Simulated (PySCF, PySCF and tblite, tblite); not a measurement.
# C8H13FS: telling isomers apart by computed NMR, part 2 of 4

PySCF and tblite. Atoms count from 0.

## (5) The ensemble, isomer A: properties at PBE0/pcSseg-1 in chloroform

The job: settings as JSON, then the geometry in Å.

```
{"job": {"study": "conf", "smiles": "CS[C@H]1C2(CCC2)[C@@]1(C)F", "search": {"seed": 9134, "n_embed": 60, "ff_keep": 14, "window": 2.5, "nmax": 3, "temps": [250, 298.15, 350], "t_ref": 298.15, "order": 0.001}, "level": {"nmr": {"xc": "PBE0", "basis": "pcSseg-1", "solvent": "chloroform"}}, "kind": "conf"}, "charge": 0, "multiplicity": 1}
C      3.257368     0.592845     0.720751
S      1.693749     1.510800     0.839764
C      0.552381     0.125631     0.800842
C      0.405330    -0.743223    -0.425067
C      0.264903    -2.237003    -0.300410
F      1.160154    -0.407981    -1.525151
C     -0.681431     0.211906    -0.056746
C     -1.125069     1.423935    -0.859294
C     -2.577564     1.133134    -0.442299
C     -2.111880    -0.103346     0.348785
H      3.319399    -0.122390     1.536284
H      3.308545     0.093939    -0.241782
H      4.053344     1.324979     0.804215
H      0.470935    -0.373863     1.760136
H      1.247907    -2.699603    -0.226882
H     -0.313539    -2.483220     0.584848
H     -0.239142    -2.634225    -1.179924
H     -0.925088     1.341652    -1.926085
H     -0.716745     2.364589    -0.495069
H     -3.246003     0.908817    -1.269771
H     -3.024290     1.909186     0.173515
H     -2.292872    -0.056538     1.421613
H     -2.485148    -1.053038    -0.032196
```

The log of the run:

```text
conformer  sym    E(xTB)   E(DFT)   G(298.15 K)  weight  dipole/D
    1     C1      0.000    0.000    0.000   0.5704    2.798
    2     C1      0.889    0.252    0.168   0.4296    3.962

mean shielding (ppm) by class
class atoms           250 K   298.15 K      350 K
  0 C  0            166.701    166.687    166.676
  1 S  1            575.958    575.973    575.984
  2 C  2            145.397    145.358    145.327
  3 C  3            101.234    101.263    101.285
  4 C  4            166.378    166.385    166.391
  5 F  5            391.598    391.533    391.482
  6 C  6            154.988    154.984    154.981
  7 C  7            165.136    165.161     165.18
  8 C  8            172.209    172.215    172.219
  9 C  9             160.89    160.891    160.891
 10 H  10,11,12      29.474     29.473     29.473
 11 H  13            30.034     30.038     30.042
 12 H  14,15,16       30.14      30.14     30.141
 13 H  17            29.391     29.392     29.393
 14 H  18            29.413     29.414     29.414
 15 H  19            29.607     29.606     29.606
 16 H  20            29.538     29.538     29.538
 17 H  21            29.877     29.879      29.88
 18 H  22            29.384     29.383     29.383
```

The search (ETKDG and KDG, MMFF94s, GFN2-xTB) embedded 60 structures, kept 4 distinct ones after the force field and 2 after xTB; 2 were carried on (window 2.5 kcal/mol at the search's own energies). Energies: PBE0/pcSseg-1 in chloroform with D3(BJ).

Conformer by conformer (298 K):

```csv
no.,group,mirror pair,ΔE xTB,ΔE DFT,ΔG,weight (%),μ (D),C0–S1–C2–C3 (°),"A, B, C (GHz)"
1,C1,no,0.00,0.00,0.00,57.0,2.80,-66,"1.64, 0.90, 0.72"
2,C1,no,0.89,0.25,0.17,43.0,3.96,159,"1.32, 1.03, 0.74"
```

Energies in kcal/mol. ΔG holds xTB vibrations and rotation, symmetry numbers and mirror pairs.

Weights (%) by temperature:

```csv
no.,250 K,298 K,350 K
1,58.7,57.0,55.7
2,41.3,43.0,44.3
```

Other ways of weighting, at the same temperature:

```csv
scheme,1,2,mean μ (D)
DFT free energy,57,43,3.30
"DFT energy, symmetry counted",60,40,3.26
DFT energy alone,60,40,3.26
"xTB energy, symmetry counted",82,18,3.01
xTB free energy,80,20,3.04
lowest conformer only,100,0,2.80
equal weights,50,50,3.38
conformers found from three starts alone,100,0,2.80
```

Shifts against references run at the same level (¹H TMS 31.70, ¹³C TMS 187.6, ¹⁹F CFCl3 173.7 ppm of shielding), by class of atoms, at 298 K:

```csv
atoms,environment,no. 1,no. 2,average
C3,three-membered-ring carbon bearing a halogen,87.1,85.3,86.3
C2,three-membered-ring carbon,41.2,43.6,42.2
C6,three-membered-ring carbon,32.5,32.7,32.6
C9,sp3 CH2 in a ring,26.7,26.7,26.7
C7,sp3 CH2 in a ring,23.1,21.6,22.4
C4,methyl carbon,21.4,21.0,21.2
C0,methyl carbon bonded to S,20.5,21.4,20.9
C8,sp3 CH2 in a ring,15.5,15.2,15.4
H22,hydrogen on an sp3 CH2 in a ring,2.30,2.33,2.32
H17,hydrogen on an sp3 CH2 in a ring,2.34,2.26,2.31
H18,hydrogen on an sp3 CH2 in a ring,2.31,2.25,2.28
"H10, H11, H12",hydrogen on a methyl carbon bonded to S,2.21,2.24,2.23
H20,hydrogen on an sp3 CH2 in a ring,2.16,2.16,2.16
H19,hydrogen on an sp3 CH2 in a ring,2.07,2.12,2.09
H21,hydrogen on an sp3 CH2 in a ring,1.86,1.76,1.82
H13,hydrogen on a three-membered-ring carbon,1.79,1.49,1.66
"H14, H15, H16",hydrogen on a methyl carbon,1.56,1.55,1.56
S1,sulfide sulfur,576 (σ),576 (σ),576 (σ)
F5,fluorine on an sp3 carbon,-219.6,-215.6,-217.9
```

Effective distances for nuclear Overhauser effects, ⟨r⁻⁶⟩^(−1/6) over all pairs of two classes (Å): H17···H18 1.77; H19···H20 1.77; H21···H22 1.77; H19···H22 2.44; H20···H21 2.44; H17···H19 2.45; H18···H20 2.45; H13···H21 2.81.

## (6) GFN2-xTB relaxation, isomer B, conformer 1

The job: settings as JSON, then the geometry in Å.

```
{"job": {"xc": "GFN2-xTB", "basis": "xTB", "kind": "relax"}, "charge": 0, "multiplicity": 1}
C      3.321200    -0.270400    -0.556500
S      1.652200    -0.561400    -1.226600
C      0.713900    -0.524200     0.241100
C      0.151100     0.776500     0.814900
C      0.342700     2.098800     0.179200
F      0.150700     0.808100     2.214800
C     -0.769500    -0.237900     0.208900
C     -1.796200    -1.017800     0.947400
C     -2.365800    -1.328800    -0.451600
C     -1.668700    -0.056800    -0.952600
H      4.033900    -0.268300    -1.375800
H      3.347800     0.698100    -0.049100
H      3.579400    -1.052500     0.163600
H      1.035300    -1.256200     0.967200
H      0.239600     2.076400    -0.915200
H     -0.403500     2.807100     0.566100
H      1.336500     2.498200     0.417300
H     -1.470500    -1.904100     1.505100
H     -2.458700    -0.412200     1.582900
H     -3.456400    -1.319700    -0.523600
H     -1.993500    -2.247100    -0.892800
H     -1.248700    -0.134100    -1.961900
H     -2.277700     0.855300    -0.893000
```

The log of the run:

```text
step      E/eV     max force
  0    -862.45426    2.280
  1    -862.58520    1.160
  2    -862.62806    0.523
  3    -862.65685    0.304
  4    -862.66724    0.277
  5    -862.67742    0.195
  6    -862.68233    0.200
  7    -862.68619    0.176
  8    -862.69055    0.264
  9    -862.69610    0.312
 10    -862.70119    0.231
 11    -862.70507    0.131
 12    -862.70813    0.116
 13    -862.71116    0.198
 14    -862.71445    0.226
 15    -862.71775    0.172
 16    -862.72057    0.095
 17    -862.72266    0.094
 18    -862.72415    0.093
 19    -862.72544    0.096
 20    -862.72697    0.098
 21    -862.72881    0.101
 22    -862.73063    0.107
 23    -862.73205    0.070
 24    -862.73314    0.103
 25    -862.73423    0.105
 26    -862.73552    0.088
 27    -862.73673    0.087
 28    -862.73759    0.081
 29    -862.73825    0.072
 30    -862.73896    0.066
 31    -862.73981    0.069
 32    -862.74071    0.060
 33    -862.74162    0.071
 34    -862.74267    0.078
 35    -862.74411    0.099
 36    -862.74608    0.107
 37    -862.74836    0.099
 38    -862.75058    0.106
 39    -862.75285    0.120
 40    -862.75540    0.130
 41    -862.75758    0.106
 42    -862.75828    0.105
 43    -862.75950    0.086
 44    -862.76003    0.066
 45    -862.76074    0.044
 46    -862.76141    0.081
 47    -862.76216    0.090
 48    -862.76283    0.065
 49    -862.76342    0.041
 50    -862.76396    0.051
 51    -862.76453    0.063
 52    -862.76517    0.068
 53    -862.76585    0.052
 54    -862.76647    0.046
 55    -862.76702    0.046
 56    -862.76749    0.053
 57    -862.76802    0.064
 58    -862.76854    0.050
 59    -862.76920    0.039
 60    -862.76920    0.039
 61    -862.76937    0.035
 62    -862.76975    0.027
 63    -862.76983    0.024
 64    -862.77003    0.024
 65    -862.77012    0.021
 66    -862.77025    0.027
 67    -862.77036    0.028
 68    -862.77047    0.026
 69    -862.77055    0.021
 70    -862.77065    0.025
 71    -862.77075    0.031
 72    -862.77088    0.027
 73    -862.77101    0.026
 74    -862.77115    0.026
 75    -862.77130    0.029
 76    -862.77145    0.029
 77    -862.77163    0.030
 78    -862.77182    0.031
 79    -862.77198    0.026
 80    -862.77208    0.025
 81    -862.77215    0.021
 82    -862.77221    0.021
 83    -862.77229    0.023
 84    -862.77236    0.021
 85    -862.77244    0.023
 86    -862.77251    0.022
 87    -862.77260    0.025
 88    -862.77271    0.029
 89    -862.77282    0.024
 90    -862.77292    0.022
 91    -862.77303    0.024
 92    -862.77313    0.025
 93    -862.77322    0.020
 94    -862.77329    0.016
 95    -862.77334    0.017
 96    -862.77338    0.014
 97    -862.77343    0.013
 98    -862.77346    0.013
 99    -862.77349    0.012
100    -862.77352    0.012
101    -862.77356    0.013
102    -862.77361    0.016
103    -862.77367    0.021
104    -862.77373    0.023
105    -862.77378    0.015
106    -862.77382    0.012
107    -862.77384    0.012
108    -862.77388    0.021
109    -862.77392    0.024
110    -862.77397    0.018
111    -862.77401    0.017
112    -862.77406    0.016
113    -862.77412    0.023
114    -862.77420    0.023
115    -862.77427    0.016
116    -862.77431    0.016
117    -862.77435    0.014
118    -862.77439    0.020
119    -862.77443    0.016
120    -862.77446    0.014
121    -862.77448    0.010
122    -862.77450    0.011
123    -862.77453    0.014
124    -862.77455    0.015
125    -862.77459    0.017
126    -862.77462    0.015
127    -862.77465    0.014
128    -862.77468    0.011
129    -862.77471    0.014
130    -862.77475    0.014
131    -862.77478    0.013
132    -862.77480    0.009
133    -862.77481    0.009
134    -862.77482    0.010
135    -862.77484    0.010
136    -862.77485    0.009
137    -862.77487    0.007
138    -862.77487    0.010
139    -862.77489    0.008
140    -862.77490    0.011
141    -862.77492    0.010
142    -862.77493    0.009
143    -862.77495    0.011
144    -862.77497    0.012
145    -862.77499    0.013
146    -862.77501    0.011
147    -862.77503    0.009
148    -862.77504    0.007
149    -862.77505    0.009
150    -862.77506    0.008
151    -862.77506    0.005
152    -862.77507    0.005
153    -862.77507    0.005
154    -862.77508    0.005
155    -862.77508    0.005
156    -862.77508    0.005
157    -862.77509    0.004
```

Relaxing gained 0.321 eV and moved the atoms by 0.37 Å on average (rms).

GFN2-xTB relaxation, isomer B, conformer 2:

The job: settings as JSON, then the geometry in Å.

```
{"job": {"xc": "GFN2-xTB", "basis": "xTB", "kind": "relax"}, "charge": 0, "multiplicity": 1}
C      2.758200    -1.238800    -0.196700
S      2.190300     0.486700    -0.278600
C      0.802200     0.422500     0.762500
C     -0.309400     1.479700     0.690300
C     -0.294200     2.600500    -0.272100
F     -0.865200     1.795200     1.935800
C     -0.567100     0.073900     0.231000
C     -1.503200    -0.882100     0.875900
C     -1.389200    -1.676100    -0.443000
C     -0.966800    -0.365700    -1.123300
H      2.972700    -1.519700     0.834200
H      1.973600    -1.904800    -0.588000
H      3.648800    -1.351300    -0.788300
H      1.034100     0.089100     1.763100
H     -1.303200     3.030600    -0.367900
H      0.368200     3.396700     0.089700
H      0.034300     2.306700    -1.276900
H     -1.162900    -1.426800     1.759300
H     -2.505800    -0.470400     1.072000
H     -2.319200    -2.111900    -0.807500
H     -0.621600    -2.441700    -0.429200
H     -0.191600    -0.481200    -1.889600
H     -1.787600     0.216000    -1.542900
```

The log of the run:

```text
step      E/eV     max force
  0    -862.43166    2.255
  1    -862.57770    1.216
  2    -862.62143    0.487
  3    -862.64848    0.286
  4    -862.65891    0.285
  5    -862.66939    0.209
  6    -862.67487    0.215
  7    -862.67905    0.192
  8    -862.68372    0.270
  9    -862.68999    0.329
 10    -862.69590    0.248
 11    -862.70004    0.138
 12    -862.70295    0.125
 13    -862.70589    0.198
 14    -862.70926    0.239
 15    -862.71252    0.185
 16    -862.71506    0.094
 17    -862.71694    0.100
 18    -862.71857    0.102
 19    -862.72026    0.105
 20    -862.72217    0.106
 21    -862.72437    0.101
 22    -862.72661    0.106
 23    -862.72852    0.086
 24    -862.72994    0.080
 25    -862.73104    0.071
 26    -862.73210    0.075
 27    -862.73316    0.069
 28    -862.73411    0.080
 29    -862.73493    0.080
 30    -862.73572    0.069
 31    -862.73656    0.079
 32    -862.73748    0.077
 33    -862.73857    0.079
 34    -862.73997    0.109
 35    -862.74171    0.109
 36    -862.74352    0.091
 37    -862.74511    0.077
 38    -862.74647    0.074
 39    -862.74783    0.103
 40    -862.74908    0.090
 41    -862.74989    0.061
 42    -862.75032    0.040
 43    -862.75032    0.040
 44    -862.75048    0.034
 45    -862.75100    0.034
 46    -862.75114    0.036
 47    -862.75175    0.044
 48    -862.75211    0.042
 49    -862.75244    0.037
 50    -862.75274    0.035
 51    -862.75313    0.042
 52    -862.75350    0.042
 53    -862.75381    0.042
 54    -862.75407    0.038
 55    -862.75434    0.041
 56    -862.75463    0.046
 57    -862.75489    0.041
 58    -862.75510    0.035
 59    -862.75528    0.036
 60    -862.75546    0.037
 61    -862.75561    0.032
 62    -862.75573    0.027
 63    -862.75584    0.019
 64    -862.75595    0.030
 65    -862.75606    0.035
 66    -862.75617    0.030
 67    -862.75628    0.022
 68    -862.75640    0.031
 69    -862.75653    0.032
 70    -862.75664    0.031
 71    -862.75675    0.026
 72    -862.75686    0.025
 73    -862.75698    0.031
 74    -862.75711    0.034
 75    -862.75723    0.030
 76    -862.75734    0.030
 77    -862.75747    0.034
 78    -862.75759    0.029
 79    -862.75772    0.026
 80    -862.75785    0.031
 81    -862.75801    0.036
 82    -862.75819    0.038
 83    -862.75840    0.039
 84    -862.75863    0.040
 85    -862.75887    0.043
 86    -862.75914    0.041
 87    -862.75938    0.031
 88    -862.75954    0.027
 89    -862.75965    0.026
 90    -862.75976    0.026
 91    -862.75992    0.039
 92    -862.76013    0.046
 93    -862.76031    0.038
 94    -862.76043    0.026
 95    -862.76051    0.025
 96    -862.76059    0.023
 97    -862.76069    0.027
 98    -862.76077    0.023
 99    -862.76083    0.014
100    -862.76087    0.019
101    -862.76091    0.019
102    -862.76094    0.014
103    -862.76097    0.008
104    -862.76098    0.010
105    -862.76099    0.013
106    -862.76100    0.010
107    -862.76102    0.008
108    -862.76103    0.008
109    -862.76105    0.015
110    -862.76106    0.018
111    -862.76109    0.017
112    -862.76112    0.012
113    -862.76116    0.014
114    -862.76120    0.015
115    -862.76125    0.020
116    -862.76131    0.020
117    -862.76137    0.014
118    -862.76140    0.013
119    -862.76143    0.011
120    -862.76145    0.011
121    -862.76147    0.010
122    -862.76149    0.011
123    -862.76151    0.010
124    -862.76152    0.010
125    -862.76154    0.010
126    -862.76155    0.011
127    -862.76157    0.010
128    -862.76158    0.009
129    -862.76160    0.008
130    -862.76161    0.009
131    -862.76162    0.009
132    -862.76163    0.007
133    -862.76164    0.005
134    -862.76164    0.005
135    -862.76165    0.005
136    -862.76165    0.006
137    -862.76166    0.005
138    -862.76167    0.005
139    -862.76167    0.004
```

Relaxing gained 0.330 eV and moved the atoms by 0.31 Å on average (rms).

## (7) Shieldings, isomer B, conformer 1: PBE0/pcSseg-1 in chloroform

The job: settings as JSON, then the geometry in Å.

```
{"job": {"xc": "PBE0", "basis": "pcSseg-1", "solvent": "chloroform", "kind": "nmr", "pop": false}, "charge": 0, "multiplicity": 1}
C      3.339143    -0.071897    -0.511520
S      1.742618    -0.549567    -1.235345
C      0.766566    -0.565477     0.269309
C      0.158739     0.707758     0.802491
C      0.358729     2.049289     0.155902
F      0.144848     0.800060     2.179380
C     -0.718543    -0.346760     0.208597
C     -1.773690    -1.181430     0.916502
C     -2.648602    -1.095212    -0.347122
C     -1.581199    -0.225593    -1.036426
H      4.048634    -0.009851    -1.329609
H      3.242759     0.893090    -0.024031
H      3.653513    -0.830815     0.199351
H      1.131793    -1.281052     0.997018
H      0.538452     1.917761    -0.907383
H     -0.525445     2.668059     0.298602
H      1.209682     2.555672     0.608336
H     -1.448978    -2.185154     1.185200
H     -2.191101    -0.698766     1.798837
H     -3.604211    -0.598734    -0.198057
H     -2.818711    -2.053034    -0.831939
H     -1.130603    -0.662059    -1.926021
H     -1.899144     0.790698    -1.261992
```

The log of the run:

```text
coarse grid: 19464 points
cycle   1  E = -809.8509747990  dE =  1.390e+00  |g| = 5.494e-01  |ddm| = 4.423e+00
cycle   2  E = -809.8314947990  dE =  1.948e-02  |g| = 6.819e-01  |ddm| = 9.271e-01
cycle   3  E = -809.9133732652  dE = -8.188e-02  |g| = 7.725e-02  |ddm| = 5.233e-01
cycle   4  E = -809.9143784306  dE = -1.005e-03  |g| = 3.245e-02  |ddm| = 9.947e-02
cycle   5  E = -809.9146097609  dE = -2.313e-04  |g| = 6.854e-03  |ddm| = 4.012e-02
cycle   6  E = -809.9146197632  dE = -1.000e-05  |g| = 2.429e-03  |ddm| = 1.007e-02
cycle   7  E = -809.9146210204  dE = -1.257e-06  |g| = 5.217e-04  |ddm| = 2.735e-03
final grid: 182856 points
cycle   8  E = -809.9846227721  dE = -5.774e-05  |g| = 1.120e-02  |ddm| = 4.940e-02
cycle   9  E = -809.9846057036  dE =  1.707e-05  |g| = 1.440e-02  |ddm| = 2.404e-02
cycle  10  E = -809.9846532416  dE = -4.754e-05  |g| = 1.344e-03  |ddm| = 1.357e-02
cycle  11  E = -809.9846535337  dE = -2.921e-07  |g| = 2.546e-04  |ddm| = 1.228e-03
cycle  12  E = -809.9846535443  dE = -1.060e-08  |g| = 7.458e-05  |ddm| = 2.737e-04
cycle  13  E = -809.9846535456  dE = -1.275e-09  |g| = 2.380e-05  |ddm| = 1.007e-04
cycle  14  E = -809.9846535457  dE = -1.392e-10  |g| = 3.997e-06  |ddm| = 2.956e-05
converged SCF energy = -809.9846535457

GIAO shielding tensors (ppm)
atom      isotropic    diamagn.    paramagn.     s11        s22        s33       span
  0 C      166.250     251.312     -85.062    150.099    161.159    187.493     37.395
  1 S      565.228    1058.956    -493.727    449.303    485.606    760.776    311.474
  2 C      144.551     255.138    -110.587    115.617    134.416    183.620     68.003
  3 C       98.870     247.826    -148.956     58.057     64.535    174.017    115.960
  4 C      172.172     250.180     -78.008    157.019    169.763    189.734     32.715
  5 F      376.383     476.564    -100.181    330.130    368.825    430.194    100.064
  6 C      155.949     252.863     -96.914    125.539    147.629    194.678     69.139
  7 C      162.010     246.613     -84.603    143.250    159.792    182.988     39.739
  8 C      171.749     256.353     -84.604    165.023    167.341    182.883     17.859
  9 C      164.534     246.507     -81.973    150.761    160.274    182.567     31.806
 10 H       29.694      28.585       1.108     24.392     25.925     38.763     14.371
 11 H       29.426      31.129      -1.702     22.707     29.778     35.794     13.087
 12 H       29.240      29.771      -0.530     24.047     26.790     36.884     12.836
 13 H       29.582      34.702      -5.120     22.957     29.668     36.120     13.163
 14 H       30.138      31.606      -1.468     25.250     30.661     34.503      9.253
 15 H       29.964      30.171      -0.207     24.951     28.084     36.859     11.908
 16 H       29.796      29.815      -0.019     25.188     27.689     36.511     11.322
 17 H       29.459      30.649      -1.190     25.274     27.485     35.617     10.344
 18 H       29.114      30.676      -1.562     24.930     27.697     34.717      9.787
 19 H       29.619      29.852      -0.233     25.902     26.441     36.515     10.613
 20 H       29.495      30.047      -0.552     25.852     26.501     36.133     10.281
 21 H       29.835      31.086      -1.251     24.764     30.160     34.581      9.817
 22 H       29.652      31.091      -1.439     25.129     29.222     34.604      9.474
```

Run time: 51 s. Hardware: 1 thread of AMD EPYC 7B13, shared host; peak memory 1.4 GiB.

Key values: HOMO -6.34 eV, LUMO 0.91 eV; dipole 0.53 D.

(Continued in part 3 of 4.)
